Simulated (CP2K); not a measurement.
**One shape, several levels: CHClFGeN (SMILES N#[C][GeH]([F])[Cl])**

Aim: a comparison of 3 runs (B3LYP/6-31G*, AM1, PM3) of CHClFGeN. 

The results are computed with CP2K 2026.2.

11 further runs of the same task are left out: 7 that didn't finish, 4 set aside as unsound or not needed. Runs told in other sessions of the task aren't counted.

## 1. The structure to begin with

CHClFGeN has 6 atoms, charge 0, and is taken as a singlet. SMILES: `N#[C][GeH]([F])[Cl]`. The Ge3–F4 distance was set to 3.092 Å, away from the relaxed value. At this shape a bond of the SMILES string is far longer than usual.

Bond lengths: N1–C2 1.151 Å, C2–Ge3 1.913 Å, Ge3–Cl5 2.113 Å, Ge3–H6 1.520 Å. Angles: N1–C2–Ge3 178.0°, C2–Ge3–Cl5 108.2°, C2–Ge3–H6 113.0°, Cl5–Ge3–H6 112.5°. A long bond or contact: Ge3–F4 3.092 Å.

## 2. A single-point energy at B3LYP/6-31G(d) (spherical functions) (run 1)

Input file molecule.xyz:

```xyz
6

N     -2.363995    -2.127723     0.338134
C     -1.871095    -1.088023     0.347534
Ge    -1.089995     0.657177     0.415134
F      1.896000     0.253800    -0.276600
Cl    -1.954695     1.827377    -1.116466
H     -1.209795     1.309677     1.783234
```

Input file job.inp:

```
&GLOBAL
  PROJECT_NAME job
  RUN_TYPE ENERGY
  PRINT_LEVEL MEDIUM
&END

&FORCE_EVAL
  METHOD Quickstep
  &DFT
    BASIS_SET_FILE_NAME ./6_31gs.basis
    POTENTIAL_FILE_NAME POTENTIAL
    ! Quickstep
    &QS
      METHOD GAPW
      EPS_DEFAULT 1.0E-10
    &END
    &MGRID
      CUTOFF 280
      REL_CUTOFF 50
      NGRIDS 4
    &END
    ! isolated system
    &POISSON
      PERIODIC NONE
      POISSON_SOLVER MULTIPOLE
    &END
    ! self-consistent field
    &SCF
      SCF_GUESS ATOMIC
      EPS_SCF 1.0E-07
      MAX_SCF 40
      &OT
        MINIMIZER DIIS
        PRECONDITIONER FULL_ALL
      &END
      &OUTER_SCF
        EPS_SCF 1.0E-07
        MAX_SCF 10
      &END
    &END
    &XC
      &XC_FUNCTIONAL
        &HYB_GGA_XC_B3LYP
        &END
      &END
      ! exact exchange
      &HF
        FRACTION 0.2
        &SCREENING
          EPS_SCHWARZ 1.0E-10
        &END
        &MEMORY
          MAX_MEMORY 1050
        &END
      &END
    &END
    ! extra output
    &PRINT
      &MOMENTS
        PERIODIC F
        REFERENCE COM
        MAX_MOMENT 1
      &END
      &MO_CUBES
        NLUMO 3
        NHOMO -1
        WRITE_CUBE F
      &END
      &LOWDIN ON
      &END
      &HIRSHFELD OFF
      &END
      &MO_MOLDEN ON
        NDIGITS 8
        NLUMO 3
      &END
    &END
  &END
  &SUBSYS
    &CELL
      ABC 11.3 11 9.9
      PERIODIC NONE
    &END
    &TOPOLOGY
      COORD_FILE_NAME molecule.xyz
      COORD_FILE_FORMAT XYZ
      &CENTER_COORDINATES
      &END
    &END
    &KIND N
      BASIS_SET 6-31Gs
      POTENTIAL ALL
      LEBEDEV_GRID 194
      RADIAL_GRID 100
    &END
    &KIND C
      BASIS_SET 6-31Gs
      POTENTIAL ALL
      LEBEDEV_GRID 194
      RADIAL_GRID 100
    &END
    &KIND Ge
      BASIS_SET 6-31Gs
      POTENTIAL ALL
      LEBEDEV_GRID 194
      RADIAL_GRID 100
    &END
    &KIND F
      BASIS_SET 6-31Gs
      POTENTIAL ALL
      LEBEDEV_GRID 194
      RADIAL_GRID 100
    &END
    &KIND Cl
      BASIS_SET 6-31Gs
      POTENTIAL ALL
      LEBEDEV_GRID 194
      RADIAL_GRID 100
    &END
    &KIND H
      BASIS_SET 6-31Gs
      POTENTIAL ALL
      LEBEDEV_GRID 194
      RADIAL_GRID 100
    &END
  &END
&END
```

Command:

```
OMP_NUM_THREADS=1 cp2k.psmp -i job.inp > job.out 2>&1
```

What it wrote:

```text
CP2K| version string:                                       CP2K version 2026.2
[...]
 GLOBAL| Method name                                                        CP2K
[...]
 GLOBAL| Run type                                                         ENERGY
[...]
 DFT| Spin restricted Kohn-Sham (RKS) calculation                            RKS
 DFT| Multiplicity                                                             1
[...]
 DFT| Charge                                                                   0
[...]
 FUNCTIONAL| HYB_GGA_XC_B3LYP:
[...]
 QS| Method:                                                                GAPW
[...]
 QS| Density cutoff [a.u.]:                                                140.0
[...]
 QS| Relative density cutoff [a.u.]:                                        25.0
[...]
                             - Atoms:                                          6
[...]
                             - Spherical basis functions:                     94
[...]
 Number of electrons:                                                         72
[...]
     1 OT DIIS     0.15E+00   13.6     0.68742726     -2549.9738958554 -2.55E+03
[...]
    19 OT DIIS     0.15E+00    2.0     0.00000005     -2730.1269851550 -1.89E-09
  *** SCF run converged in    19 steps ***
[...]
  Overlap energy of the core charge distribution:               0.00003907507028
  Self energy of the core charge distribution:               -916.66392224789263
  Core Hamiltonian energy:                                  -1988.60720999973432
  Hartree energy:                                             218.06067963477375
  Exchange-correlation energy:                                -20.90058354750455
  Hartree-Fock Exchange energy:                               -25.38531932097926
[...]
 ENERGY| Total FORCE_EVAL ( QS ) energy [hartree]          -2730.126985154973227
[...]
```

Wall time 2.2 min (1 thread of Arm Neoverse V1, shared host); peak memory 0.72 GiB.

## 3. The energy at AM1 (run 2)

Input file job.inp:

```
&global
 project_name job
 run_type ENERGY
 print_level MEDIUM
&end global

&force_eval
 method Quickstep
 &dft
  charge 0
  multiplicity 1
  &qs
   method AM1
   eps_default 1.0E-10
   &se
    &coulomb
     cutoff [angstrom] 50
     rc_range [angstrom] 0
    &end coulomb
    &exchange
     cutoff [angstrom] 50
     rc_range [angstrom] 0
    &end exchange
   &end se
  &end qs
  &poisson
   periodic NONE
   poisson_solver ANALYTIC
  &end poisson
  &scf
   scf_guess ATOMIC
   eps_scf 1.0E-07
   max_scf 150
   added_mos 8
   &diagonalization
    algorithm STANDARD
   &end diagonalization
   &mixing
    method DIRECT_P_MIXING
    alpha 0.4
   &end mixing
  &end scf
  &print
   &moments
    periodic F
    reference COM
    max_moment 1
   &end moments
   &mo ON
    energies T
    occupation_numbers T
    ndigits 6
    &each
     qs_scf 0
    &end each
    add_last NUMERIC
   &end mo
   &hirshfeld OFF
   &end hirshfeld
  &end print
 &end dft
 &subsys
  &cell
   abc [angstrom] 14.3 14 12.9
   periodic NONE
  &end cell
  &coord
   UNIT bohr
   N     -4.4673031    -4.0208137     0.6389807
   C     -3.5358571    -2.0560655     0.6567441
   Ge    -2.0597920     1.2418845     0.7844896
   F      3.5829207     0.4796125    -0.5226982
   Cl    -3.6938382     3.4532421    -2.1098150
   H     -2.2861812     2.4749308     3.3698239
  &end coord
  &topology
   &center_coordinates
   &end center_coordinates
  &end topology
 &end subsys
&end force_eval
```

Command:

```
OMP_NUM_THREADS=1 cp2k.psmp -i job.inp -o job.out
```

What it wrote:

```text
CP2K| version string:                                       CP2K version 2026.2
[...]
 GLOBAL| Method name                                                        CP2K
[...]
 GLOBAL| Run type                                                         ENERGY
[...]
 *** WARNING in qs_environment.F:2210 :: More added MOs requested than     ***
 *** available. The full set of unoccupied MOs will be used. Use           ***
 *** 'ADDED_MOS -1' to always use all available MOs and to get rid of this ***
[...]
                             - Atoms:                                          6
[...]
                             - Spherical basis functions:                     21
[...]
 Number of electrons:                                                         28
[...]
     1 P_Mix/Diag. 0.40E+00    0.0     0.94081895       -42.9293531418 -4.29E+01
[...]
    30 DIIS/Diag.  0.48E-07    0.0     0.00000006       -47.2459028531 -7.11E-15
  *** SCF run converged in    30 steps ***
  Core-core repulsion energy [eV]:                           1392.41119128287028
  Core Hamiltonian energy [eV]:                             -2126.50014543003181
  Two-electron integral energy [eV]:                        -1103.07488807732443
  Electronic energy [eV]:                                   -2678.03758946869402
  Total energy [eV]:                                        -1285.62639818582375
  Atomic reference energy [eV]:                              1288.34481012563265
  Heat of formation [kcal/mol]:                                62.68807353153096
[...]
 SE_DIPOLE| Moment [Debye]          3.13621924      -1.87473639      -2.66701247
 SE_DIPOLE| Derivative [a.u.]       0.00000000       0.00000000       0.00000000
 ENERGY| Total FORCE_EVAL ( QS ) energy [hartree]            -47.245902853120263
[...]
```

Run time: 0.3 s. Hardware: 1 thread of Arm Neoverse V1, shared host.

## 4. The energy at PM3 (run 3)

molecule.xyz is that of step 2.

Input file calc.inp:

```
&GLOBAL
  PROJECT calc
  RUN_TYPE ENERGY
  PRINT_LEVEL MEDIUM
&END
&FORCE_EVAL
  METHOD QUICKSTEP
  &DFT
    &QS
      METHOD PM3
      EPS_DEFAULT 1.0E-10
      &SE
        &COULOMB
          CUTOFF [angstrom] 50
          RC_RANGE [angstrom] 0
        &END
        &EXCHANGE
          CUTOFF [angstrom] 50
          RC_RANGE [angstrom] 0
        &END
      &END
    &END
    ! no periodic images
    &POISSON
      PERIODIC NONE
      POISSON_SOLVER ANALYTIC
    &END
    ! self-consistent field
    &SCF
      SCF_GUESS ATOMIC
      EPS_SCF 1.0E-07
      MAX_SCF 40
      &OT
        MINIMIZER DIIS
        PRECONDITIONER FULL_ALL
      &END
      &OUTER_SCF
        EPS_SCF 1.0E-07
        MAX_SCF 8
      &END
    &END
    ! extra output
    &PRINT
      &MOMENTS
        PERIODIC F
        REFERENCE COM
        MAX_MOMENT 1
      &END
      &MO_CUBES
        NLUMO 1
        NHOMO -1
        WRITE_CUBE F
      &END
      &HIRSHFELD OFF
      &END
    &END
  &END
  ! structure
  &SUBSYS
    &CELL
      ABC 16.3 16 14.9
      PERIODIC NONE
    &END
    &TOPOLOGY
      COORD_FILE_NAME molecule.xyz
      COORD_FILE_FORMAT XYZ
      &CENTER_COORDINATES
      &END
    &END
  &END
&END
```

Command:

```
OMP_NUM_THREADS=1 cp2k.psmp -i calc.inp -o calc.out
```

What it wrote:

```text
CP2K| version string:                                       CP2K version 2026.2
[...]
 GLOBAL| Method name                                                        CP2K
[...]
 GLOBAL| Run type                                                         ENERGY
[...]
                             - Atoms:                                          6
[...]
                             - Spherical basis functions:                     21
[...]
 Number of electrons:                                                         28
[...]
     1 OT DIIS     0.15E+00    0.0     0.35369430       -37.4920671037 -3.75E+01
[...]
    17 OT DIIS     0.15E+00    0.0     0.00000010       -41.7487927839 -2.54E-12
  *** SCF run converged in    17 steps ***
  Core-core repulsion energy [eV]:                           1314.49725579814731
  Core Hamiltonian energy [eV]:                             -1852.46359514495180
  Two-electron integral energy [eV]:                        -1196.15217328876452
  Electronic energy [eV]:                                   -2450.53968178933428
  Total energy [eV]:                                        -1136.04242599118675
  Atomic reference energy [eV]:                              1139.17208222563204
  Heat of formation [kcal/mol]:                                72.17159300996742
[...]
 SE_DIPOLE| Moment [Debye]          4.03829563      -3.16613411      -1.88154858
 SE_DIPOLE| Derivative [a.u.]       0.00000000       0.00000000       0.00000000
 *** WARNING in qs_scf_post_se.F:140 :: Printing of MO cube files not ***
 *** implemented for Semi-Empirical method.                           ***
 ENERGY| Total FORCE_EVAL ( QS ) energy [hartree]            -41.748792783924117
[...]
```

Run time: 0.72 s. Hardware: 1 thread of Arm Neoverse V1, shared host.

## 5. The series

```csv
run,level,scheme,iteration cap,energy (Eh),dipole moment (D),HOMO energy (eV),LUMO energy (eV),wall time
1,B3LYP/6-31G* (spherical functions),GAPW,40,-2730.126985,5.27,-7.80,-5.41,2.2 min
2,AM1,–,150,-47.245903,4.52,-10.15,-3.63,0.3 s
3,PM3,–,40,-41.748793,5.47,–,–,0.72 s
```

## 6. Outcome

| quantity | value |
| --- | --- |
| run 3: total energy | -41.74879 Eh |
| run 3: dipole moment | 5.47 D |
| run 3: heat of formation | 72.2 kcal/mol |

**Reading.** The dipole moment (its size) runs from 4.52 D (AM1) to 5.47 D (PM3). In all runs a closed-shell determinant meets a far-stretched bond; if it breaks into open shells, such a determinant describes it badly, and no broken-symmetry solution was shown. Force-field and semi-empirical energies have zeros of their own, so their totals don't compare. All runs together took 2.2 min, the longest 2.2 min.
